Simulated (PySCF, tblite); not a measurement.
# AlH8NO3Si3, a small gas-phase stand-in for a defect centre: NMR shifts, core binding energies and electronic excitations

Aim: the NMR shifts, core binding energies and electronic excitations of `[OH][Al]([OH])[O][Si]N([SiH3])[SiH3]`. It is drawn as: twofold Si.

Programs: tblite 0.8.0 and PySCF 2.14.0. All values are calculated, for the isolated system unless a continuum is named. Atoms count from 0, parts from 1.

## Step 1: The system as given

16 atoms, charge 0, multiplicity 1; geometry: distance geometry start.

## Step 2: Geometry optimisation with GFN2-xTB

The job: settings as JSON, then the geometry in Å.

```
{"job": {"kind": "relax", "xc": "GFN2-xTB", "basis": "xTB"}, "charge": 0, "multiplicity": 1}
Si    -0.200143     0.237984     0.970909
N      0.734641     0.147334    -0.570677
Si     1.924627    -1.226634    -0.722573
Si     1.307877     1.753743    -1.243772
O     -1.214722     0.050325     2.402818
Al    -0.582884    -0.136574     4.179433
O      0.918664     0.911712     4.596045
O     -0.650831    -1.863602     4.883226
H      2.579825    -1.143917    -1.959043
H      1.216791    -2.453599    -0.619489
H      2.855810    -1.144770     0.328403
H      2.712675     1.760587    -1.373373
H      0.730490     1.927757    -2.535158
H      0.890411     2.815191    -0.400138
H      1.467705     1.377520     3.953997
H     -0.750591    -2.661616     4.366777
```

Level: GFN2-xTB geometry optimisation, gas phase.

Started as:

```bash
$ OMP_NUM_THREADS=1 python cluster_run.py task.json out
```

This one command runs all jobs of the session in turn.

Output:

```text
step      E/eV     max force
  0    -696.31924    3.508
  1    -697.07413    3.261
  2    -698.19368    3.631
  3    -698.64450    2.162
  4    -699.01099    1.979
  5    -699.17072    1.983
  6    -699.45083    2.176
  7    -699.61000    1.237
  8    -699.79574    1.194
  9    -699.86487    0.961
 10    -699.92044    0.736
 11    -699.97456    0.949
 12    -700.03311    0.852
 13    -700.09165    0.722
 14    -700.11634    0.319
 15    -700.13228    0.280
 16    -700.14588    0.385
 17    -700.16076    0.451
 18    -700.17703    0.343
 19    -700.19353    0.322
 20    -700.20417    0.299
 21    -700.21467    0.293
 22    -700.22268    0.277
 23    -700.23100    0.227
 24    -700.23737    0.228
 25    -700.24373    0.219
 26    -700.24887    0.275
 27    -700.25394    0.151
 28    -700.25730    0.161
 29    -700.26191    0.181
 30    -700.26587    0.168
 31    -700.26917    0.189
 32    -700.27053    0.095
 33    -700.27149    0.100
 34    -700.27280    0.128
 35    -700.27469    0.131
 36    -700.27658    0.151
 37    -700.27880    0.127
 38    -700.28166    0.192
 39    -700.28507    0.187
 40    -700.28766    0.140
 41    -700.28922    0.127
 42    -700.29098    0.124
 43    -700.29388    0.225
 44    -700.29817    0.269
 45    -700.30265    0.200
 46    -700.30606    0.128
 47    -700.30854    0.119
 48    -700.31088    0.185
 49    -700.31501    0.223
 50    -700.32111    0.288
 51    -700.32803    0.296
 52    -700.33517    0.263
 53    -700.34029    0.212
 54    -700.34481    0.197
 55    -700.34742    0.171
 56    -700.35313    0.221
 57    -700.37188    0.470
 58    -700.39284    0.557
 59    -700.40751    0.347
 60    -700.40798    0.766
 61    -700.41997    0.223
 62    -700.42368    0.216
 63    -700.43071    0.274
 64    -700.43785    0.406
 65    -700.44546    0.411
 66    -700.45361    0.285
 67    -700.46076    0.215
 68    -700.46661    0.300
 69    -700.47223    0.182
 70    -700.47644    0.203
 71    -700.48010    0.178
 72    -700.48314    0.121
 73    -700.48580    0.121
 74    -700.48781    0.092
 75    -700.48956    0.120
 76    -700.49225    0.111
 77    -700.49448    0.114
 78    -700.49629    0.113
 79    -700.49797    0.089
 80    -700.49955    0.096
 81    -700.50102    0.118
 82    -700.50267    0.126
 83    -700.50447    0.103
 84    -700.50632    0.088
 85    -700.50814    0.100
 86    -700.50987    0.113
 87    -700.51151    0.096
 88    -700.51320    0.208
 89    -700.51509    0.125
 90    -700.51730    0.126
 91    -700.52049    0.128
 92    -700.52269    0.131
 93    -700.52622    0.166
 94    -700.53057    0.204
 95    -700.53688    0.211
 96    -700.54376    0.261
 97    -700.55051    0.359
 98    -700.55587    0.275
 99    -700.56347    0.238
100    -700.57245    0.186
101    -700.58563    0.280
102    -700.59829    0.338
103    -700.61152    0.266
104    -700.63285    0.299
105    -700.64533    0.267
106    -700.65020    0.483
107    -700.66442    0.296
108    -700.66935    0.184
109    -700.67602    0.185
110    -700.68161    0.199
111    -700.68629    0.209
112    -700.69115    0.181
113    -700.69495    0.147
114    -700.69875    0.129
115    -700.70154    0.148
116    -700.70488    0.142
117    -700.70736    0.140
118    -700.71080    0.135
119    -700.71512    0.179
120    -700.71991    0.187
121    -700.72188    0.253
122    -700.72331    0.083
123    -700.72396    0.062
124    -700.72568    0.113
125    -700.72664    0.152
126    -700.72839    0.148
127    -700.73015    0.119
128    -700.73215    0.114
129    -700.73412    0.143
130    -700.73527    0.243
131    -700.73713    0.211
132    -700.73841    0.186
133    -700.74073    0.111
134    -700.74229    0.168
135    -700.74505    0.179
136    -700.74680    0.106
137    -700.74796    0.121
138    -700.74910    0.061
139    -700.75024    0.064
140    -700.75165    0.075
141    -700.75314    0.097
142    -700.75494    0.105
143    -700.75646    0.095
144    -700.75762    0.069
145    -700.75845    0.084
146    -700.75914    0.079
147    -700.75986    0.076
148    -700.76060    0.089
149    -700.76133    0.109
150    -700.76212    0.077
151    -700.76318    0.100
152    -700.76400    0.087
153    -700.76482    0.081
154    -700.76575    0.064
155    -700.76654    0.079
156    -700.76750    0.081
157    -700.76879    0.118
158    -700.77054    0.123
159    -700.77235    0.107
160    -700.77392    0.075
161    -700.77487    0.176
162    -700.77615    0.205
163    -700.77777    0.101
164    -700.78033    0.108
165    -700.78176    0.116
166    -700.78321    0.139
167    -700.78456    0.121
168    -700.78538    0.135
169    -700.78687    0.242
170    -700.78880    0.194
171    -700.79222    0.169
172    -700.79399    0.120
173    -700.79609    0.090
174    -700.79729    0.071
175    -700.79809    0.068
176    -700.79878    0.056
177    -700.79953    0.063
178    -700.80075    0.075
179    -700.80153    0.080
180    -700.80258    0.079
181    -700.80313    0.154
182    -700.80368    0.073
183    -700.80422    0.067
184    -700.80494    0.073
185    -700.80560    0.065
186    -700.80624    0.050
187    -700.80667    0.039
188    -700.80696    0.034
189    -700.80723    0.045
190    -700.80758    0.047
191    -700.80797    0.046
192    -700.80833    0.134
193    -700.80893    0.068
194    -700.80974    0.063
195    -700.81044    0.076
196    -700.81084    0.061
197    -700.81128    0.071
198    -700.81181    0.067
199    -700.81226    0.150
200    -700.81301    0.053
201    -700.81301    0.053
202    -700.81440    0.663
203    -700.81978    0.316
204    -700.82024    0.275
205    -700.82318    0.045
206    -700.82274    0.188
207    -700.82476    0.049
208    -700.82526    0.030
209    -700.82581    0.052
210    -700.82587    0.059
211    -700.82611    0.040
212    -700.82615    0.030
213    -700.82616    0.019
214    -700.82618    0.020
215    -700.82619    0.013
216    -700.82620    0.013
217    -700.82621    0.011
218    -700.82624    0.018
219    -700.82627    0.031
220    -700.82633    0.043
221    -700.82640    0.038
222    -700.82646    0.061
223    -700.82647    0.065
224    -700.82654    0.030
225    -700.82655    0.020
226    -700.82656    0.010
227    -700.82657    0.004
```

Along the way:

| step | energy from step 0 (eV) | largest force (eV/Å) |
| --- | --- | --- |
| 0 | 0.0000 | 3.5079 |
| 9 | -3.5456 | 0.9609 |
| 18 | -3.8578 | 0.3432 |
| 27 | -3.9347 | 0.1513 |
| 36 | -3.9573 | 0.1511 |
| 45 | -3.9834 | 0.1999 |
| 54 | -4.0256 | 0.1966 |
| 63 | -4.1115 | 0.2741 |
| 72 | -4.1639 | 0.1211 |
| 81 | -4.1818 | 0.1187 |
| 90 | -4.1981 | 0.1252 |
| 99 | -4.2442 | 0.2378 |
| 108 | -4.3501 | 0.1837 |
| 117 | -4.3881 | 0.1397 |
| 126 | -4.4091 | 0.1482 |
| 135 | -4.4258 | 0.1790 |
| 144 | -4.4384 | 0.0689 |
| 153 | -4.4456 | 0.0803 |
| 162 | -4.4569 | 0.2047 |
| 171 | -4.4730 | 0.1686 |
| 180 | -4.4833 | 0.0791 |
| 189 | -4.4880 | 0.0447 |
| 198 | -4.4926 | 0.0671 |
| 207 | -4.5055 | 0.0483 |
| 216 | -4.5070 | 0.0122 |
| 225 | -4.5073 | 0.0208 |
| 227 | -4.5073 | 0.0046 |

Close pairs (by a distance rule), those that changed most:

| bond | before (Å) | after (Å) | change (Å) |
| --- | --- | --- | --- |
| Al5–H10 | 5.260 | 1.814 | -3.446 |
| Al5–O6 | 1.878 | 1.649 | -0.229 |
| Al5–O7 | 1.866 | 1.646 | -0.220 |
| O4–Al5 | 1.895 | 1.709 | -0.186 |
| Si0–O4 | 1.765 | 1.586 | -0.179 |
| Si2–H10 | 1.407 | 1.533 | +0.127 |
| N1–Si2 | 1.824 | 1.712 | -0.112 |
| N1–Si3 | 1.834 | 1.747 | -0.087 |

## Step 3: Geometry optimisation at PBE0-D3(BJ)/def2-SVP

The job: settings as JSON, then the geometry in Å.

```
{"job": {"xc": "PBE0", "basis": "def2-SVP", "d3": "d3bj", "grid": 2, "kind": "geom", "shake": 0.01}, "charge": 0, "multiplicity": 1}
Si    -1.302718     1.364749    -0.196865
N     -0.047590     0.593466    -1.135878
Si     0.964773    -0.650804    -0.575736
Si     0.002926     1.301009    -2.737375
O     -1.288880     0.692499     1.215016
Al    -0.542199    -0.507121     2.169421
O      0.529021    -0.018603     3.335986
O     -1.280197    -1.967746     2.157905
H      2.384413    -0.215683    -0.614789
H      0.761142    -1.889472    -1.308794
H      0.678157    -0.950185     0.915599
H      1.035233     0.659323    -3.507796
H     -1.372503     1.078170    -3.344981
H      0.194492     2.737440    -2.581366
H      1.037542     0.521864     3.896518
H     -1.765063    -2.760222     2.335281
```

Output:

```text
step   0  E = -1395.02464945  max force = 0.040570
step   1  E = -1395.04016443  max force = 0.006197
step   2  E = -1395.04105346  max force = 0.004637
step   3  E = -1395.04252678  max force = 0.005383
step   4  E = -1395.04426486  max force = 0.008435
step   5  E = -1395.04548539  max force = 0.007208
step   6  E = -1395.04714553  max force = 0.005903
step   7  E = -1395.04752567  max force = 0.003890
step   8  E = -1395.04773340  max force = 0.002906
step   9  E = -1395.04785352  max force = 0.001725
step  10  E = -1395.04796596  max force = 0.002625
step  11  E = -1395.04810036  max force = 0.002823
step  12  E = -1395.04824887  max force = 0.002822
step  13  E = -1395.04841034  max force = 0.002225
step  14  E = -1395.04857060  max force = 0.002242
step  15  E = -1395.04873760  max force = 0.002808
step  16  E = -1395.04888409  max force = 0.002297
step  17  E = -1395.04900545  max force = 0.001121
step  18  E = -1395.04913283  max force = 0.001947
step  19  E = -1395.04927827  max force = 0.002850
step  20  E = -1395.04948781  max force = 0.003038
step  21  E = -1395.04972815  max force = 0.002641
step  22  E = -1395.04991793  max force = 0.003177
step  23  E = -1395.05012791  max force = 0.002833
step  24  E = -1395.05028752  max force = 0.001289
step  25  E = -1395.05047966  max force = 0.001812
step  26  E = -1395.05058206  max force = 0.001865
step  27  E = -1395.05068363  max force = 0.001750
step  28  E = -1395.05075036  max force = 0.001188
step  29  E = -1395.05079111  max force = 0.000951
step  30  E = -1395.05083008  max force = 0.000823
step  31  E = -1395.05086782  max force = 0.000962
step  32  E = -1395.05091898  max force = 0.001435
step  33  E = -1395.05096619  max force = 0.001270
step  34  E = -1395.05100432  max force = 0.000547
step  35  E = -1395.05102420  max force = 0.000563
step  36  E = -1395.05103687  max force = 0.000515
step  37  E = -1395.05104776  max force = 0.000319
optimisation converged
```

It took 14 min on 1 thread of Arm Neoverse V2, shared host; peak memory 0.85 GiB.

Along the way: (not every step is listed)

| step | energy from step 0 (eV) | largest force component (eV/Å) |
| --- | --- | --- |
| 0 | 0.0000 | 2.0862 |
| 1 | -0.4222 | 0.3187 |
| 2 | -0.4464 | 0.2384 |
| 3 | -0.4865 | 0.2768 |
| 4 | -0.5338 | 0.4337 |
| 5 | -0.5670 | 0.3707 |
| 6 | -0.6121 | 0.3035 |
| 7 | -0.6225 | 0.2000 |
| 8 | -0.6281 | 0.1494 |
| 10 | -0.6345 | 0.1350 |
| 12 | -0.6422 | 0.1451 |
| 14 | -0.6509 | 0.1153 |
| 16 | -0.6595 | 0.1181 |
| 18 | -0.6662 | 0.1001 |
| 20 | -0.6759 | 0.1562 |
| 22 | -0.6876 | 0.1634 |
| 24 | -0.6976 | 0.0663 |
| 26 | -0.7057 | 0.0959 |
| 28 | -0.7102 | 0.0611 |
| 30 | -0.7124 | 0.0423 |
| 32 | -0.7148 | 0.0738 |
| 33 | -0.7161 | 0.0653 |
| 34 | -0.7172 | 0.0281 |
| 35 | -0.7177 | 0.0290 |
| 36 | -0.7180 | 0.0265 |
| 37 | -0.7183 | 0.0164 |

Close pairs (by a distance rule), those that changed most:

| bond | before (Å) | after (Å) | change (Å) |
| --- | --- | --- | --- |
| Al5–H10 | 1.805 | 2.055 | +0.250 |
| Si0–O4 | 1.564 | 1.647 | +0.083 |
| Al5–O7 | 1.637 | 1.698 | +0.061 |
| Si3–H11 | 1.439 | 1.495 | +0.056 |
| N1–Si2 | 1.699 | 1.747 | +0.048 |
| Al5–O6 | 1.657 | 1.699 | +0.042 |
| Si0–N1 | 1.747 | 1.789 | +0.042 |
| Si3–H13 | 1.458 | 1.494 | +0.037 |

The end geometry stands in the next job.

| at the end point | value |
| --- | --- |
| point group (found at 0.08 Å tolerance) | C1 |
| rotational constants (GHz, main isotopes) | 1.966, 0.561, 0.503 |
| dipole moment (D) | 1.79 |

## Step 4: Shielding tensors: PBE0/pcSseg-1

The job: settings as JSON, then the geometry in Å.

```
{"job": {"kind": "nmr", "xc": "PBE0", "basis": "pcSseg-1"}, "charge": 0, "multiplicity": 1}
Si    -1.679092     1.129956    -0.484238
N     -0.223836     0.474213    -1.291547
Si     0.786398    -0.691065    -0.471300
Si     0.136496     0.949459    -2.949598
O     -1.507570     0.451734     1.007086
Al    -0.598733    -0.300361     2.263382
O      0.155829     0.599456     3.491483
O     -0.816179    -1.972050     2.465391
H      2.156622    -0.707033    -1.060405
H      0.208072    -2.059608    -0.431363
H      1.004735    -0.273464     0.977844
H      0.236105    -0.249365    -3.837274
H     -0.977559     1.824935    -3.416673
H      1.431832     1.690233    -3.027684
H      0.213688     1.554441     3.529314
H     -0.538241    -2.433179     3.258136
```

Level: GIAO PBE0/pcSseg-1 NMR shielding, non-relativistic, gas phase.

Output:

```text
coarse grid: 15776 points
cycle   1  E = -1395.1252969506  dE =  6.681e-01  |g| = 1.373e+00  |ddm| = 3.861e+00
cycle   2  E = -1394.3827530554  dE =  7.425e-01  |g| = 2.346e+00  |ddm| = 2.668e+00
cycle   3  E = -1395.4559511033  dE = -1.073e+00  |g| = 2.591e-01  |ddm| = 1.970e+00
cycle   4  E = -1395.4650519439  dE = -9.101e-03  |g| = 1.512e-01  |ddm| = 2.604e-01
cycle   5  E = -1395.4692531051  dE = -4.201e-03  |g| = 1.931e-02  |ddm| = 1.060e-01
cycle   6  E = -1395.4693086393  dE = -5.553e-05  |g| = 1.181e-02  |ddm| = 2.537e-02
cycle   7  E = -1395.4693377726  dE = -2.913e-05  |g| = 1.504e-03  |ddm| = 9.235e-03
cycle   8  E = -1395.4693382176  dE = -4.450e-07  |g| = 4.792e-04  |ddm| = 1.964e-03
final grid: 135264 points
cycle   9  E = -1395.5410887361  dE = -1.456e-05  |g| = 1.043e-02  |ddm| = 1.601e-02
cycle  10  E = -1395.5410485335  dE =  4.020e-05  |g| = 1.786e-02  |ddm| = 1.755e-02
cycle  11  E = -1395.5411073935  dE = -5.886e-05  |g| = 1.434e-03  |ddm| = 1.189e-02
cycle  12  E = -1395.5411077923  dE = -3.988e-07  |g| = 3.847e-04  |ddm| = 1.260e-03
cycle  13  E = -1395.5411078171  dE = -2.475e-08  |g| = 4.955e-05  |ddm| = 2.572e-04
cycle  14  E = -1395.5411078176  dE = -5.698e-10  |g| = 2.019e-05  |ddm| = 8.538e-05
converged SCF energy = -1395.5411078176

GIAO shielding tensors (ppm)
atom      isotropic    diamagn.    paramagn.     s11        s22        s33       span
  0 Si     243.194     879.544    -636.351    -26.467    325.402    430.646    457.113
  1 N      156.258     335.739    -179.481     -3.075    220.156    251.693    254.768
  2 Si     414.658     883.171    -468.513    374.949    410.755    458.270     83.321
  3 Si     410.303     878.892    -468.590    367.303    401.099    462.506     95.204
  4 O      116.989     402.007    -285.018    -49.606    187.575    212.999    262.605
  5 Al     490.663     796.689    -306.026    428.272    500.317    543.400    115.128
  6 O      311.843     390.023     -78.180    284.427    301.508    349.594     65.166
  7 O      322.820     386.336     -63.516    303.883    313.953    350.623     46.740
  8 H       26.556      30.996      -4.440     23.026     25.245     31.397      8.372
  9 H       26.409      31.186      -4.777     22.617     24.870     31.740      9.123
 10 H       26.526      35.384      -8.857     22.276     27.067     30.237      7.961
 11 H       26.647      27.814      -1.166     22.929     24.861     32.151      9.222
 12 H       26.204      28.066      -1.862     23.375     25.149     30.087      6.712
 13 H       26.721      28.252      -1.531     22.924     24.925     32.315      9.391
 14 H       29.850      32.140      -2.290     21.936     23.923     43.692     21.756
 15 H       30.132      29.714       0.418     21.901     23.591     44.904     23.003
```

Run time: 42 s. Hardware: 1 thread of Arm Neoverse V2, shared host; peak memory 1.1 GiB.

The references, computed at this level on geometries of the same kind, shield at (ppm): ¹H TMS 31.27, ²⁹Si TMS 352.0, ¹⁵N NH3 265.7, ¹⁷O H2O 334.6, ²⁷Al AlH4- 489.3. Their shielding less the atom's gives the shift. The references are single molecules in the gas phase, so shifts against H2O, NH3, PH3, H3PO4 or CFCl3 are not on the usual liquid scales and can be off by tens of ppm. Shifts against hydride references such as AlH4− lie on their own scale.

| atoms | environment | σ (ppm) | δ (ppm) |
| --- | --- | --- | --- |
| H12 | hydrogen on a silicon bonded to N | 26.20 | 5.06 |
| H9 | hydrogen on a silicon bonded to N | 26.41 | 4.86 |
| H10 | hydrogen on a silicon bonded to N | 26.53 | 4.74 |
| H8 | hydrogen on a silicon bonded to N | 26.56 | 4.71 |
| H11 | hydrogen on a silicon bonded to N | 26.65 | 4.62 |
| H13 | hydrogen on a silicon bonded to N | 26.72 | 4.55 |
| H14 | hydrogen on an oxygen bonded to Al | 29.85 | 1.42 |
| H15 | hydrogen on an oxygen bonded to Al | 30.13 | 1.14 |
| Si0 | silicon bonded to N, O | 243.2 | 108.8 |
| Si3 | silicon bonded to N, 3 H | 410.3 | -58.3 |
| Si2 | silicon bonded to N, 3 H | 414.7 | -62.7 |
| N1 | nitrogen bonded to 3 Si | 156.3 | 109.4 |
| O4 | oxygen bonded to Al, Si | 117.0 | 217.6 |
| O6 | oxygen bonded to Al, H | 311.8 | 22.7 |
| O7 | oxygen bonded to Al, H | 322.8 | 11.7 |
| Al5 | aluminium bonded to 3 O | 490.7 | -1.4 |

Charges from the same density, by scheme (e):

| atoms | Mulliken | IAO | Hirshfeld | ESP fit |
| --- | --- | --- | --- | --- |
| Si0 | 0.71 | 0.74 | 0.28 | -0.10 |
| N1 | -1.07 | -0.99 | -0.34 | -0.08 |
| Si2 | 0.62 | 0.77 | 0.38 | 0.33 |
| Si3 | 0.63 | 0.71 | 0.33 | 0.53 |
| O4 | -0.82 | -0.87 | -0.37 | -0.31 |
| Al5 | 1.27 | 1.30 | 0.61 | 1.08 |
| O6 | -0.65 | -0.82 | -0.40 | -0.86 |
| O7 | -0.65 | -0.83 | -0.39 | -0.84 |

Mayer bond orders: Si0–N1 0.85, N1–Si2 0.92, N1–Si3 0.88, Si0–O4 1.02, O4–Al5 0.73, Al5–O6 0.98, Al5–O7 0.97.

Orbitals, density, ELF and potential are computed afterwards from the orbital file.

Frontier orbitals at PBE0/pcSseg-1, with the share of their density that lies nearest to each atom:

| orbital | energy (eV) | lies on |
| --- | --- | --- |
| HOMO | -6.98 | Si0 70 %; N1 12 %; O4 10 % |
| LUMO | -1.38 | Si0 71 %; O4 11 %; N1 9 % |

ELF in a plane through or near 5 of the atoms.

Ten even steps from '0' (0.00) to '9' (1.00):
```
0000000000000000000000000000
0000000000000000000000000000
0000000000134300000000000000
0000000000588610000000000000
0000122000688610000000000000
0001799500366423320012100000
0003899810243245640254310000
0002799633676246750056310000
0001471207778225617603100000
0000124827337302306800000000
0001583017788411100143000000
0005999943573122015775310000
0018999940231264006877861000
0006999910038999105657881000
0001799500049999302323640000
0000000000028999300000000000
0000000000003786100000000000
0000000000000110000000000000
0000000000000000000000000000
0000000000000000000000000000
```
The map spans 12.7 Å across and 9.3 Å up, centred on the molecule. Atoms in the plane (x, y in Å): N1 (-1.3, 0.3), Si3 (-3.1, 0.3), Al5 (2.3, 0.4), H9 (0.0, -2.0), H11 (-3.7, -1.0).

log10 of the density (e/Å³) in the same plane.

Ten even steps from ' ' (-4.0) to '@' (1.6):
```
                                                        
                  ............                          
            ......::::------::::..                      
      ....::::::::::----==----::::::........            
    ..::::----------==========------::::::::::..        
    ::----============++++++++++++==========--::..      
  ..::--==++++++++==++++++++++****++++++++++==--::..    
  ..::--++******++++******++**********++++++==--::..    
  ..::--++**####****######**++******%%%%**++==--::..    
  ..::--++++%%@@####%%@@##**++++++**@@@@**++==--::..    
  ..::--++****##****######**++++++++******++==--::..    
  ..::==++**##**++++********++++++++********++==::..    
  ..::==++******++==++++******++====****##**++==--..    
    ::--==++++++==--==++**##**++====++++****++==::..    
    ..::--====------====++****++==--====++++==--::      
      ..::::::::::::----==++++==--::::----::::..        
        ............::----====--::::........            
                    ..::::::::::....                    
                        ........                        
                                                        
```
The map spans 12.7 Å across and 9.3 Å up, centred on the molecule. Atoms in the plane (x, y in Å): N1 (-1.3, 0.3), Si3 (-3.1, 0.3), Al5 (2.3, 0.4), H9 (0.0, -2.0), H11 (-3.7, -1.0).

On the surface of density 0.002 e/bohr³ the electrostatic potential runs from -1.60 V near O7 to 2.06 V near H14.

(Part 1 of 2 ends here.)
